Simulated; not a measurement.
# Mg3TlF: what a guessed cell relaxes into, part 2 of 2

The task: take a trial cell of Mg3TlF to zero force and stress.

DFT PBE, scalar-relativistic, plane waves, PAW.

## (4) Final relaxation

The end of the coarse run is made exact in the group found at a tolerance of 0.06 Å and reduced to its primitive cell.

Contents of input.yaml:

```yaml
crystal:
  lattice:
    - [4.6186716278, 0.0, 0.0]
    - [0.0, 4.6186716278, 0.0]
    - [0.0, 0.0, 4.6186716278]
  atoms:
    - { symbol: Mg, position: [0.0, 0.5, 0.5] }
    - { symbol: Mg, position: [0.5, 0.0, 0.5] }
    - { symbol: Mg, position: [0.5, 0.5, 0.0] }
    - { symbol: Tl, position: [0.0, 0.0, 0.0] }
    - { symbol: F, position: [0.5, 0.5, 0.5] }
basis:
  ecutwfc: 420
kpoints:
  mp_grid: { grid: [8, 8, 8] }
hamiltonian:
  xc: pbe
scf:
  occupations: { method: gaussian, width: 0.1 }
output:
  forces: true
  stress: true
  eigenvalues: true
  write_density: true
  write_potential: true
  elf: true
  volumetric_format: npy
relax:
  adjacent_minimum: "off"
  f_tol: 0.01
  max_steps: 80
  cell: { stress_tol: 0.05 }
```

Command:

```sh
> dft run input.yaml --threads 1 --pin off --max-ram 2048MiB --backend cpu --events-out ev --progress --plain --runs-dir out
```

The program printed, cut to the lines that bear on the results:

```text
Warning: RAYON_NUM_THREADS=1 ignored (pool sized by the plan → 1); use --threads N
[...]
Pseudopotentials: kind: paw
Pseudopotential: Mg, paw, valence charge 10, recommended cutoff 420 eV (normal), Mg.paw
Pseudopotential: Tl, paw, valence charge 13, recommended cutoff 420 eV (normal), Tl.paw
Pseudopotential: F, paw, valence charge 7, recommended cutoff 420 eV (normal), F.paw
Functional definition: PBE
[...]
Crystal: 5 atoms, lattice volume = 98.526 Å³
Basis set: ecut = 420 eV, 1935 PW (Γ), exchange–correlation on 64×64×64 points (8 copies of the dense FFT grid, shifted against one another)
Bands: 30, of which v1, the nominal top of the filled ones, is band 25 counted from 1 (24 counted from 0)
Symmetry: 48 space group operations
Space group: Pm-3m (ITA 221), of the structure as read, at distance tolerance 4.6e-5 Å
k-points: 35 of 512
[...]
--- Stress (GPa, compression-positive) ---
       -0.025583      -0.000000      -0.000000
       -0.000000      -0.025583       0.000000
       -0.000000       0.000000      -0.025583
  P = ⅓ Tr σ = -0.0256 GPa (-0.256 kbar)
--- Band table (eV; the first three rows and the last of 35) ---
[...]
--- Relaxed structure (2 steps of the walk, 2 accepted, 1 SCFs on fresh bases) ---
  F+E_penalty+E_count = -18025.00382933 eV   max|allowed force component| = 1.759e-29 eV/Å   (the final SCF, on the basis selected at the relaxed cell)
  cell:  # Å, volume = 98.3798 Å³
    - [4.616383946126389, -1.6049416203226965e-35, -1.6049416203226965e-35]
    - [0.0, 4.616383946126389, -1.6049416203226965e-35]
    - [0.0, -1.6049416203226965e-35, 4.616383946126389]
  atoms:
    - { symbol: Mg, position: [-2.7419122841800697e-37, 0.5, 0.5] }
    - { symbol: Mg, position: [0.5, 4.072146956703901e-39, 0.5] }
    - { symbol: Mg, position: [0.5, 0.5, -1.0859058551207507e-38] }
    - { symbol: Tl, position: [7.872817449625942e-38, 8.551508609076453e-38, 7.397733638010583e-38] }
    - { symbol: F, position: [0.5, 0.5, 0.5] }
```

Wall time 15 s (1 thread of Arm Neoverse V2, shared host); peak memory 0.39 GiB.

The steps of the relaxation:

| step | energy from step 1 (eV/cell) | largest force component (eV/Å) | pressure (GPa) | volume (Å³) |
| --- | --- | --- | --- | --- |
| 1 | 0.0000 | 0.0000 | -0.09 | 98.53 |
| 2 | -0.0002 | 0.0000 | -0.02 | 98.38 |
| 3 | 0.0000 | 0.0000 | -0.03 | 98.38 |

Step 1 is the start. Step 3 repeats the geometry before it on a plane-wave basis chosen anew for that cell, so its energy need not be comparable with the rows above.

|  | before | after | change |
| --- | --- | --- | --- |
| a (Å) | 4.619 | 4.616 | 0.0 % |
| b (Å) | 4.619 | 4.616 | 0.0 % |
| c (Å) | 4.619 | 4.616 | 0.0 % |
| volume (Å³/atom) | 19.71 | 19.68 | -0.1 % |
| shortest distance (Å) | 2.309 | 2.308 | 0.0 % |
| space group (0.01 Å) | Pm-3m | Pm-3m | same |

The run keeps the 48 symmetry operations of the start, so it could not have lowered the symmetry.

Density in a lattice plane of the grid's cell (edges 4.62 and 4.62 Å, at 0.500 of the third edge), which holds Mg and F.

Values in e/Å³, 12 rows by 12 columns:
```
 0.07  0.07  0.08  0.09  0.17  2.98 10.27  2.98  0.17  0.09  0.08  0.07
 0.08  0.08  0.08  0.08  0.09  0.17  0.30  0.17  0.09  0.08  0.08  0.08
 0.09  0.09  0.08  0.08  0.09  0.14  0.17  0.14  0.09  0.08  0.08  0.09
 0.30  0.17  0.09  0.09  0.19  0.51  0.81  0.51  0.19  0.09  0.09  0.17
10.27  2.98  0.17  0.14  0.51  2.81  6.40  2.81  0.51  0.14  0.17  2.98
31.44 10.27  0.30  0.17  0.81  6.40 14.07  6.40  0.81  0.17  0.30 10.27
10.27  2.98  0.17  0.14  0.51  2.81  6.40  2.81  0.51  0.14  0.17  2.98
 0.30  0.17  0.09  0.09  0.19  0.51  0.81  0.51  0.19  0.09  0.09  0.17
 0.09  0.09  0.08  0.08  0.09  0.14  0.17  0.14  0.09  0.08  0.08  0.09
 0.08  0.08  0.08  0.08  0.09  0.17  0.30  0.17  0.09  0.08  0.08  0.08
 0.07  0.07  0.08  0.09  0.17  2.98 10.27  2.98  0.17  0.09  0.08  0.07
 0.07  0.07  0.08  0.09  0.30 10.27 31.44 10.27  0.30  0.09  0.08  0.07
```
Columns run along the first of these edges and rows up along the second, over one cell in 12 and 12 even steps from the bottom left corner. Atoms in the plane (fractional): Mg at (1.00, 0.50), Mg at (0.50, 1.00), F at (0.50, 0.50).

ELF in the same plane.

Ten even steps from '0' (0.02) to '9' (0.81):
```
223343100353335300134332
333344200144444100244333
334444310012221001344443
334443310000000001334443
112333211111111111233321
000011111245654211111000
221000113689998631100012
444100136899999863100144
335300148998789984100353
124410158996569985101442
335300148998789984100353
444100136899999863100144
221000113689998631100012
000011111245654211111000
112333211111111111233321
334443310000000001334443
334444310012221001344443
333344200144444100244333
223343100353335300134332
222343101442124410134322
```
Columns run along the first of these edges and rows up along the second, over one cell in 24 and 20 even steps from the bottom left corner. Atoms in the plane (fractional): Mg at (1.00, 0.50), Mg at (0.50, 1.00), F at (0.50, 0.50).

Both are smooth fields of the valence electrons: close to the nuclei they are not physical.

The highest ELF values outside the cores: 0.81 in the shell around F, 0.6 Å from F; 0.46 beside Mg, off the lines to its neighbours, 1.6 Å from Mg.

## (5) A further run, with the input changed

input.yaml, as its differences from that of step 4:

```diff
@@ -13,2 +13,3 @@
   ecutwfc: 420
+  ecutrho_ratio: 2
 kpoints:
@@ -19,10 +20,7 @@
   occupations: { method: gaussian, width: 0.1 }
+  max_iter: 50
 output:
   forces: true
+  eigenvalues: true
   stress: true
-  eigenvalues: true
-  write_density: true
-  write_potential: true
-  elf: true
-  volumetric_format: npy
 relax:
```

Command:

```sh
> dft run input.yaml --threads 1 --pin off --max-ram 2048MiB --backend cpu --events-out ev --progress --plain --runs-dir out
```

The program printed, cut to the lines that bear on the results:

```text
Warning: basis.ecutrho_ratio = 2 (ecutrho = 840 eV) is below the records' recommended 1680 eV
settings of this run that can trade accuracy for cost: basis.ecutrho_ratio < 4. Do not mix this run's numbers with those of runs without the same settings; the input reference describes each key
Warning: RAYON_NUM_THREADS=1 ignored (pool sized by the plan → 1); use --threads N
[...]
Pseudopotentials: kind: paw
Pseudopotential: Mg, paw, valence charge 10, recommended cutoff 420 eV (normal), Mg.paw
Pseudopotential: Tl, paw, valence charge 13, recommended cutoff 420 eV (normal), Tl.paw
Pseudopotential: F, paw, valence charge 7, recommended cutoff 420 eV (normal), F.paw
Functional definition: PBE
[...]
Crystal: 5 atoms, lattice volume = 98.526 Å³
Basis set: ecut = 420 eV, 1935 PW (Γ), exchange–correlation on 60×60×60 points (8 copies of the dense FFT grid, shifted against one another)
[...]
  P = ⅓ Tr σ = 0.0180 GPa (0.180 kbar)
--- Band table (eV; the first three rows and the last of 35) ---
[...]
--- Relaxed structure (2 steps of the walk, 2 accepted, 1 SCFs on fresh bases) ---
  F+E_penalty+E_count = -18025.00910213 eV   max|allowed force component| = 4.291e-28 eV/Å   (the final SCF, on the basis selected at the relaxed cell)
  cell:  # Å, volume = 98.6224 Å³
    - [4.620176618160441, -1.3216474817745252e-35, 2.0061770254033705e-35]
    - [-1.3216474817745252e-35, 4.620176618160441, 6.018531076210112e-36]
    - [1.2037062152420224e-35, 6.018531076210112e-36, 4.620176618160441]
  atoms:
    - { symbol: Mg, position: [2.538304936344916e-37, 0.5, 0.5] }
    - { symbol: Mg, position: [0.5, -9.094461536636863e-38, 0.5] }
    - { symbol: Mg, position: [0.5, 0.5, 1.5609896667361501e-38] }
    - { symbol: Tl, position: [-3.5699154987096935e-37, 2.0428603899460417e-37, 1.221644087010922e-38] }
    - { symbol: F, position: [0.5, 0.5, 0.5] }
settings of this run that can trade accuracy for cost: basis.ecutrho_ratio < 4. Do not mix this run's numbers with those of runs without the same settings; the input reference describes each key
```

It took 22 s on 1 thread of Arm Neoverse V2, shared host; peak memory 0.39 GiB.

## (6) Checking the result

The run converged and reported no error, with warnings (cutoff below recommended). Its log warns: «basis.ecutrho_ratio = 2 (ecutrho = 840 eV) is below the records' recommended 1680 eV»

Look at the input: basis.ecutrho_ratio is 2. The grid or cutoff for the density and potential is too coarse for the wavefunction basis: a density holds Fourier components up to twice the waves' wavevector.

The way back: delete basis.ecutrho_ratio (the default then holds).

| run | ending | energy change | pressure (GPa) | gap (eV) | force (eV/Å) | cycles | time |
| --- | --- | --- | --- | --- | --- | --- | --- |
| step 4 | converged | 0 | 0.0 | 0.00 | 0.00 | - | 15 s |
| altered | converged | -1.1 meV/atom | 0.0 | 0.00 | 0.00 | - | 22 s |

Changing the numerical grids moves the energy by -1.1 meV/atom, and the final volume goes from 98.38 to 98.62 Å³. The log warns that the cutoff is under what these potentials recommend, so the shift holds truncation error.

## (7) Outcome

What follows sums up all 2 parts. Changes of volume or cell count from the first structure of part 1.

| quantity | value |
| --- | --- |
| symmetry at the end (tolerance 0.05 Å) | space group Pm-3m (No. 221) |
| conventional cell | a = 4.616 Å, b = 4.616 Å, c = 4.616 Å, α = 90.00°, β = 90.00°, γ = 90.00° |
| volume | 19.68 Å³/atom |
| energy over the elements (uncorrected; H, N, O, F and Cl as molecules) | -0.77 eV/atom |
| gap on the mesh | none (metal) |

The space group Pm-3m (No. 221) is kept, and the volume per atom shrinks by 6.4 % from the first guess. A negative formation energy is needed for stability but isn't enough; other structures and compounds were not set against it here. No finished test with a distortion of lower symmetry is shown, so the end may be a saddle point. The runs treat Tl without spin-orbit coupling.
